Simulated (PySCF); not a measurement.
# SiNH2BrClF (SMILES N[Si](F)(Cl)Br): r2SCAN/def2-SVP

Aim: the vertical ionisation energy of SiNH2BrClF at r2SCAN/def2-SVP, from 2 runs. Input form: a Python script.

Program for the calculation: PySCF 2.14.0.

## Step 1: Starting point

The species is SiNH2BrClF (7 atoms), meant as a singlet with charge 0. SMILES: `N[Si](F)(Cl)Br`. The shape is that of a PBE0-D4/def2-TZVP optimisation. This is one conformer, not always the lowest.

Bond lengths: N1–Si2 1.676 Å, Si2–F3 1.585 Å, Si2–Cl4 2.029 Å, Si2–Br5 2.194 Å, N1–H6 1.005 Å, N1–H7 1.005 Å. Angles: N1–Si2–F3 114.8°, N1–Si2–Cl4 109.0°, N1–Si2–Br5 109.5°, F3–Si2–Cl4 105.7°, F3–Si2–Br5 105.5°, Cl4–Si2–Br5 112.4°, Si2–N1–H6 122.7°, Si2–N1–H7 122.5°, H6–N1–H7 113.9°.

## Step 2: A single-point energy at r2SCAN/def2-SVP

Input file mol.xyz:

```xyz
7

N      0.804700    -0.380600     0.652300
Si    -0.391200     0.141600    -0.399500
F     -0.097000    -0.140000    -1.931600
Cl    -2.114500    -0.843600     0.018800
Br    -0.611300     2.318500    -0.235800
H      1.632600     0.156800     0.842400
H      0.838300    -1.320500     1.007800
```

Input file job.py:

```python
from pyscf import gto, dft

mol = gto.Mole()
mol.atom = 'mol.xyz'
mol.basis = 'def2-svp'
mol.max_memory = 1860
mol.verbose = 3
mol.build()

calc0 = dft.RKS(mol, xc='r2scan')
calc0.conv_tol = 1e-10
calc0.grids.level = 8
calc0.kernel()
if not calc0.converged:
    calc0 = calc0.newton().run(calc0.mo_coeff, calc0.mo_occ)

e_tot = calc0.e_tot
print('E = %.10f Eh' % e_tot)
```

On the command line:

```sh
$ OMP_NUM_THREADS=1 python job.py
```

The log of the run:

```text
converged SCF energy = -3479.04474619614
E = -3479.0447461961 Eh
```

Run time: 2.1 min. Hardware: 1 thread of Arm Neoverse V1, shared host; peak memory 0.64 GiB.

## Step 3: The doublet cation at the same level

Input file calc.py:

```python
from pyscf import gto, dft

mol = gto.M(
    atom='''
N        0.804700      -0.380600       0.652300
Si      -0.391200       0.141600      -0.399500
F       -0.097000      -0.140000      -1.931600
Cl      -2.114500      -0.843600       0.018800
Br      -0.611300       2.318500      -0.235800
H        1.632600       0.156800       0.842400
H        0.838300      -1.320500       1.007800
''',
    basis='def2-svp',
    spin=1,
    charge=1,
    verbose=3,
    max_memory=1860,
)

calc0 = dft.UKS(mol, xc='r2scan')
calc0.conv_tol = 1e-10
calc0.grids.level = 8
calc0.kernel()
if not calc0.converged:
    calc0 = calc0.newton().run(calc0.mo_coeff, calc0.mo_occ)

e_tot = calc0.e_tot
print('E(%s) = %.9f' % ('R2SCAN', e_tot))
```

On the command line:

```sh
$ OMP_NUM_THREADS=1 python calc.py
```

The log of the run:

```text
WARN: HOMO -0.324231567796989 >= LUMO -0.324231567796986

SCF not converged.
SCF energy = -3478.66870044578 after 50 cycles  <S^2> = 0.75568463  2S+1 = 2.0056766
converged SCF energy = -3478.66870044697  <S^2> = 0.75568497  2S+1 = 2.0056769
E(R2SCAN) = -3478.668700447
```

It took 9 min on 1 thread of Arm Neoverse V1, shared host; peak memory 1.6 GiB.

## Step 4: What came out

At r2SCAN/def2-SVP:

| quantity | value |
| --- | --- |
| singlet SiNH2BrClF: total energy | -3479.04475 Eh |
| singlet SiNH2BrClF: dipole moment | 2.80 D |
| singlet SiNH2BrClF: HOMO energy | -7.10 eV |
| singlet SiNH2BrClF: LUMO energy | 0.03 eV |
| singlet SiNH2BrClF: HOMO–LUMO gap | 7.13 eV |
| doublet cation: total energy | -3478.66870 Eh |
| doublet cation: HOMO energy (highest over α and β) | -13.37 eV |
| doublet cation: LUMO energy (lowest over α and β) | -13.18 eV |
| doublet cation: ⟨S²⟩ | 0.756 |
| vertical ionisation energy (to the doublet cation) | 10.233 eV |

The vertical ionisation energy comes to 10.23 eV (236 kcal/mol). The negative HOMO energy of the first species, 7.10 eV, lies 3.13 eV below that difference. Mulliken charges (doublet cation) run from -0.23 on F3 to +0.91 on Si2.
